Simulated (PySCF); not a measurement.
# C4H12BNS: a tour of settings, part 2 of 2

PySCF 2.14.0. Atoms count from 0.

## 6. J couplings: B97-D/6-31G*

The job: settings as JSON, then the geometry in Å.

```
{"job": {"kind": "j", "xc": "B97-D", "basis": "6-31G*", "grid": 0, "scf": {"max_cycle": 87}}, "charge": 0, "multiplicity": 1}
C      3.907478    -0.442511     0.509522
S      1.923300    -0.065667     1.756119
B      1.132203    -0.163063     0.163826
N     -0.190228     0.044306     0.503850
C     -1.339389     0.108253    -0.376505
C     -1.977645     1.497083    -0.308704
C     -2.355302    -0.973779    -0.006944
H      4.037569     0.356328    -0.213487
H      4.732535    -0.444506     1.214006
H      3.844651    -1.402354     0.006776
H      1.455278    -0.339655    -0.946898
H     -0.444183     0.195553     1.470759
H     -0.974721    -0.071459    -1.392887
H     -1.243299     2.259424    -0.557782
H     -2.353433     1.690129     0.694300
H     -2.805887     1.568408    -1.008463
H     -1.885929    -1.954323    -0.029035
H     -3.185190    -0.967362    -0.708733
H     -2.745499    -0.798592     0.993744
```

Method: B97-D/6-31G* indirect spin-spin coupling, non-relativistic, gas phase.

Output:

```text
final grid: 15560 points
cycle   1  E = -637.2281762382  dE =  2.594e-01  |g| = 6.074e-01  |ddm| = 3.820e+00
cycle   2  E = -637.1024922087  dE =  1.257e-01  |g| = 9.170e-01  |ddm| = 1.704e+00
cycle   3  E = -637.3133858390  dE = -2.109e-01  |g| = 2.622e-01  |ddm| = 1.192e+00
cycle   4  E = -637.3313903753  dE = -1.800e-02  |g| = 6.857e-02  |ddm| = 3.144e-01
cycle   5  E = -637.3321621960  dE = -7.718e-04  |g| = 5.006e-02  |ddm| = 1.397e-01
cycle   6  E = -637.3330440564  dE = -8.819e-04  |g| = 8.676e-03  |ddm| = 6.323e-02
cycle   7  E = -637.3330630175  dE = -1.896e-05  |g| = 2.003e-03  |ddm| = 9.623e-03
cycle   8  E = -637.3330642035  dE = -1.186e-06  |g| = 4.246e-04  |ddm| = 2.916e-03
cycle   9  E = -637.3330642491  dE = -4.556e-08  |g| = 1.364e-04  |ddm| = 6.307e-04
cycle  10  E = -637.3330642542  dE = -5.129e-09  |g| = 3.133e-05  |ddm| = 1.725e-04
cycle  11  E = -637.3330642544  dE = -2.107e-10  |g| = 1.488e-05  |ddm| = 5.151e-05
converged SCF energy = -637.3330642544

Indirect spin-spin couplings (Hz)
  i      j    bonds     total        FC       PSO       DSO        SD
  0 C    1 S    1     10.122     6.070     4.031     0.021         -
  0 C    2 B    2     -6.631    -6.697    -0.002     0.087    -0.018
  0 C    3 N    3     -8.831    -8.909     0.020     0.014     0.045
  0 C    4 C    4      2.194     2.198     0.022    -0.026         -
  0 C    5 C    5     -0.243    -0.236     0.018    -0.025         -
  0 C    6 C    5     -0.242    -0.234     0.019    -0.026         -
  0 C    7 H    1    163.423   163.174    -0.127     0.376         -
  0 C    8 H    1    151.867   151.554    -0.038     0.350         -
  0 C    9 H    1    163.321   163.071    -0.126     0.376         -
  0 C   10 H    3      8.066     7.957    -0.078     0.186         -
  0 C   11 H    4      0.213     0.358     0.105    -0.251         -
  0 C   12 H    5      0.272     0.276     0.032    -0.036         -
  0 C   15 H    6      0.407     0.457     0.083    -0.133         -
  0 C   17 H    6      0.425     0.475     0.083    -0.133         -
  1 S    2 B    1      4.587     7.843    -3.519     0.043     0.220
  1 S    3 N    2     -4.854    -4.228    -0.265    -0.004    -0.357
  1 S    4 C    3      2.442     2.320     0.138    -0.016         -
  1 S    7 H    2     -0.077    -0.547     0.500    -0.030         -
  1 S    8 H    2      1.597     0.881     0.736    -0.020         -
  1 S    9 H    2     -0.080    -0.547     0.498    -0.030         -
  1 S   10 H    2      0.981     1.669    -0.611    -0.077         -
  1 S   11 H    3      1.688     1.340     0.264     0.085         -
  1 S   15 H    5      0.198     0.236     0.030    -0.068         -
  1 S   17 H    5      0.203     0.242     0.030    -0.068         -
  2 B    3 N    1    -33.968   -35.968     2.473    -0.127    -0.345
  2 B    4 C    2      2.563     2.733    -0.145    -0.028     0.003
  2 B    5 C    3      2.079     2.054     0.084    -0.053    -0.006
  2 B    6 C    3      2.203     2.186     0.087    -0.057    -0.013
  2 B    7 H    3      2.028     1.972    -0.202     0.274    -0.016
  2 B    8 H    3      1.650     1.870     0.096    -0.306    -0.010
  2 B    9 H    3      1.997     1.948    -0.201     0.266    -0.016
  2 B   10 H    1    197.305   196.746    -1.273     1.255     0.578
  2 B   11 H    2      3.623     4.843    -0.467    -0.624    -0.129
  2 B   12 H    3      4.452     4.531    -0.294     0.242    -0.027
  2 B   15 H    4      0.480     0.585     0.265    -0.363    -0.007
  2 B   17 H    4      0.495     0.600     0.266    -0.364    -0.007
  3 N    4 C    1    -13.495   -13.162     0.254    -0.117    -0.469
  3 N    5 C    2      0.086    -0.108     0.163    -0.012     0.043
  3 N    6 C    2      0.047    -0.140     0.160    -0.011     0.038
  3 N    7 H    4      1.048     0.985    -0.006     0.044     0.026
  3 N    8 H    4     -0.354    -0.341    -0.072     0.101    -0.044
  3 N    9 H    4      1.047     0.983    -0.007     0.045     0.026
  3 N   10 H    2     -0.644    -1.151     0.462     0.024     0.022
  3 N   11 H    1    -75.323   -72.190    -2.272    -0.536    -0.325
  3 N   12 H    2     -0.845    -0.782    -0.050    -0.013     0.001
  3 N   13 H    3     -0.598    -0.630     0.043    -0.054     0.043
  3 N   14 H    3     -1.083    -1.056    -0.004    -0.036     0.013
  3 N   15 H    3     -3.801    -3.892    -0.059     0.162    -0.013
  3 N   16 H    3     -0.628    -0.660     0.045    -0.054     0.042
  3 N   17 H    3     -3.843    -3.933    -0.058     0.162    -0.014
  3 N   18 H    3     -1.046    -1.017    -0.005    -0.034     0.010
  4 C    5 C    1     47.862    48.094    -0.457     0.224         -
  4 C    6 C    1     48.000    48.233    -0.457     0.224         -
  4 C    7 H    5     -0.324    -0.292     0.037    -0.069         -
  4 C    8 H    5     -0.191    -0.111     0.099    -0.180         -
  4 C    9 H    5     -0.327    -0.293     0.040    -0.073         -
  4 C   10 H    3      3.881     3.892    -0.103     0.092         -
  4 C   11 H    2      1.539     1.485     0.237    -0.183         -
  4 C   12 H    1    151.897   150.544     0.148     1.206         -
  4 C   13 H    2     -3.569    -3.550     0.026    -0.045         -
  4 C   14 H    2     -3.397    -3.401     0.044    -0.041         -
  4 C   15 H    2     -1.642    -1.669     0.080    -0.053         -
  4 C   16 H    2     -3.634    -3.616     0.030    -0.048         -
  4 C   17 H    2     -1.577    -1.604     0.078    -0.051         -
  4 C   18 H    2     -3.368    -3.369     0.043    -0.042         -
  5 C    6 C    2      1.840     1.972    -0.134     0.002         -
  5 C   10 H    4     -0.574    -0.553     0.096    -0.117         -
  5 C   11 H    3      1.084     1.008     0.027     0.049         -
  5 C   12 H    2     -1.480    -1.437     0.070    -0.113         -
  5 C   13 H    1    136.670   135.097     0.830     0.743         -
  5 C   14 H    1    135.180   133.534     0.874     0.772         -
  5 C   15 H    1    131.700   130.049     0.921     0.730         -
  5 C   16 H    3      7.938     8.107     0.280    -0.449         -
  5 C   17 H    3      0.798     0.789     0.011    -0.002         -
  5 C   18 H    3      2.947     2.929    -0.006     0.024         -
  6 C   10 H    4     -0.555    -0.532     0.101    -0.124         -
  6 C   11 H    3      1.116     1.038     0.025     0.053         -
  6 C   12 H    2     -1.544    -1.501     0.071    -0.114         -
  6 C   13 H    3      7.915     8.085     0.279    -0.449         -
  6 C   14 H    3      2.858     2.842    -0.004     0.020         -
  6 C   15 H    3      0.824     0.814     0.009     0.001         -
  6 C   16 H    1    136.874   135.305     0.829     0.740         -
  6 C   17 H    1    131.742   130.089     0.925     0.729         -
  6 C   18 H    1    135.020   133.371     0.878     0.770         -
  7 H    8 H    2    -10.514    -9.169     1.623    -2.968         -
  7 H    9 H    2     -8.465    -7.173     1.637    -2.929         -
  7 H   10 H    4      0.742     0.291    -0.557     1.007         -
  7 H   11 H    5     -0.556    -0.026     0.438    -0.967         -
  7 H   14 H    7     -0.180    -0.010     0.208    -0.378         -
  7 H   15 H    7     -0.184    -0.030     0.238    -0.392         -
  7 H   17 H    7     -0.276    -0.077     0.302    -0.501         -
  7 H   18 H    7     -0.250    -0.011     0.305    -0.543         -
  8 H    9 H    2    -10.505    -9.159     1.626    -2.972         -
  8 H   10 H    4      1.598     2.098     0.575    -1.075         -
  8 H   11 H    5     -0.817    -0.184     0.418    -1.051         -
  8 H   12 H    6     -0.345    -0.059     0.311    -0.598         -
  8 H   13 H    7     -0.204    -0.002     0.189    -0.391         -
  8 H   14 H    7     -0.264     0.000     0.272    -0.537         -
  8 H   15 H    7     -0.290    -0.010     0.353    -0.633         -
  8 H   16 H    7     -0.212    -0.002     0.201    -0.411         -
  8 H   17 H    7     -0.291    -0.012     0.353    -0.632         -
  8 H   18 H    7     -0.265     0.001     0.277    -0.543         -
  9 H   10 H    4      0.719     0.278    -0.546     0.988         -
  9 H   11 H    5     -0.556    -0.021     0.442    -0.976         -
  9 H   14 H    7     -0.256    -0.012     0.306    -0.549         -
  9 H   15 H    7     -0.280    -0.076     0.305    -0.510         -
  9 H   17 H    7     -0.191    -0.033     0.244    -0.402         -
  9 H   18 H    7     -0.188    -0.009     0.220    -0.399         -
 10 H   11 H    3      7.486     8.812     1.504    -2.830         -
 10 H   12 H    4      0.677     0.019    -1.136     1.793         -
 10 H   14 H    5     -0.238     0.148     0.649    -1.035         -
 10 H   15 H    5     -0.448    -0.198     0.460    -0.710         -
 10 H   17 H    5     -0.435    -0.187     0.459    -0.707         -
 10 H   18 H    5     -0.227     0.160     0.655    -1.043         -
 11 H   12 H    3      9.503    10.645     2.196    -3.338         -
 11 H   13 H    4     -0.310    -0.139     0.205    -0.376         -
 11 H   14 H    4      0.725     0.105    -1.076     1.696         -
 11 H   15 H    4     -0.859    -0.291     1.017    -1.586         -
 11 H   16 H    4     -0.285    -0.131     0.176    -0.330         -
 11 H   17 H    4     -0.857    -0.288     1.020    -1.589         -
 11 H   18 H    4      0.733     0.117    -1.067     1.683         -
 12 H   13 H    3      2.579     2.781     0.008    -0.209         -
 12 H   14 H    3      9.291    10.398     1.602    -2.708         -
 12 H   15 H    3      2.180     2.396     0.012    -0.228         -
 12 H   16 H    3      2.477     2.690     0.027    -0.240         -
 12 H   17 H    3      2.262     2.469    -0.004    -0.202         -
 12 H   18 H    3      9.260    10.367     1.602    -2.709         -
 13 H   14 H    2    -13.882   -12.869     1.337    -2.350         -
 13 H   15 H    2    -14.385   -13.306     1.400    -2.479         -
 13 H   16 H    4      2.368     3.007     1.159    -1.799         -
 13 H   17 H    4     -0.381     0.222     0.927    -1.530         -
 13 H   18 H    4     -0.665    -0.072     0.942    -1.535         -
 14 H   15 H    2    -14.391   -13.356     1.366    -2.401         -
 14 H   16 H    4     -0.687    -0.097     0.937    -1.527         -
 14 H   17 H    4     -0.452    -0.149     0.259    -0.561         -
 14 H   18 H    4      0.570     0.096    -0.938     1.412         -
 15 H   16 H    4     -0.358     0.249     0.934    -1.541         -
 15 H   17 H    4      0.835     0.469    -0.822     1.188         -
 15 H   18 H    4     -0.431    -0.142     0.233    -0.522         -
 16 H   17 H    2    -14.416   -13.333     1.404    -2.487         -
 16 H   18 H    2    -13.941   -12.926     1.339    -2.353         -
 17 H   18 H    2    -14.317   -13.281     1.369    -2.405         -
```

It took 13 s on 1 thread of Intel Xeon 6975P-C, shared host; peak memory 0.42 GiB.

The run ended normally, but its values are not to be used for the molecule: one atom of the first bond was moved so that the bond is 1.3 times as long; grid level 0 is too coarse. Its HOMO lies at -4.79 eV, against -6.38 eV in step 4 (PBE0/pcSseg-1), a different level, so the two don't compare directly.

## 7. Results

This closing draws on all 2 parts.

```
                                                               quantity                                            value
                                        lowest singlet (PBE0/def2-SVPD)                      5.63 eV (220 nm), f = 0.000
                               brightest single state of those computed                      state 2, 5.88 eV, f = 0.233
                                                         lowest triplet                                          4.88 eV
¹³C shifts against TMS (PBE0/pcSseg-1, means over atoms taken as alike)                             54.3, 28.7, 17.2 ppm
 ¹H shifts against TMS (PBE0/pcSseg-1, means over atoms taken as alike)                 5.27, 3.38, 3.36, 2.12, 1.17 ppm
                                 ³³S shifts against CS2 (PBE0/pcSseg-1)                                          -78 ppm
                            ¹¹B shifts against BF3·OEt2 (PBE0/pcSseg-1)                                         37.8 ppm
                                 ¹⁵N shifts against NH3 (PBE0/pcSseg-1)                                        148.5 ppm
                                          property runs in this session  5, of which 2 failed and 1 gave unsound results
```

**Reading.** Single values in the summary come from the first sound run of each kind (PBE0/pcSseg-1; PBE0/def2-SVPD), which need not be the best level. The first singlet state (HOMO→LUMO+1 0.70, HOMO→LUMO+2 0.21) lies at 5.63 eV and is dark; of the 3 states computed, the strongest absorption comes from state 2 at 5.88 eV. The lowest triplet lies 0.75 eV below the lowest singlet (triplets in Tamm-Dancoff, singlets in full TDDFT). C4 (sp3 CH bonded to N) lies farthest downfield among carbon, at 54.3 ppm; deshielded by the electronegative neighbour. At PBE0/pcSseg-1: The largest span, 211 ppm, is at S1, where the paramagnetic term is -479 ppm.
